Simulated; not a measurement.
# PaGe (ThGe-type): a single-point run

Aim: a sound single-point run of PaGe (ThGe-type). The structure is shown as the input types it.

Method: DFT PBE+U, scalar-relativistic, plane waves, PAW, computed with an electronic-structure code.

## (1) The run

File input.yaml:

```yaml
crystal:
  lattice:
    - [0.0, 2.9872915401, 2.9872915401]
    - [2.9872915401, 0.0, 2.9872915401]
    - [2.9872915401, 2.9872915401, 0.0]
  atoms:
    - { symbol: pa, position: [0.5, 0.5, 0.5], spin: 2.0 }
    - { symbol: Ge, position: [0.0, 0.0, 0.0] }
basis:
  ecutwfc: 420
  ecutrho_ratio: 4
kpoints:
  mp_grid: { grid: [8, 8, 8] }
hamiltonian:
  xc: pbe
  hubbard: { sites: [{ species: Pa, l: f, u_eff: 3.0 }] }
scf:
  occupations: { method: gaussian, width: 0.05 }
  max_iter: 50
output:
  forces: true
  stress: true
magnetization:
  spin_polarized: true
```

On the command line:

```bash
dft run input.yaml --threads 2 --pin off --max-ram 3072MiB --backend cpu --events-out ev --progress --plain --runs-dir out
```

Q: Will this input give a usable result? If not, why, and what should change?

The run ended at the input check. The line that matters: «line 7 column 17: `pa` is not an element symbol (H … Og, case-exact)»

An atom's symbol is no element symbol as the program reads them.

Fix: write the element's symbol correctly.

Cost: the run behind this (2 atoms in its input) lasted 0.03 s of wall time on 2 threads of Arm Neoverse V1. The host was shared, and the program was a development build.
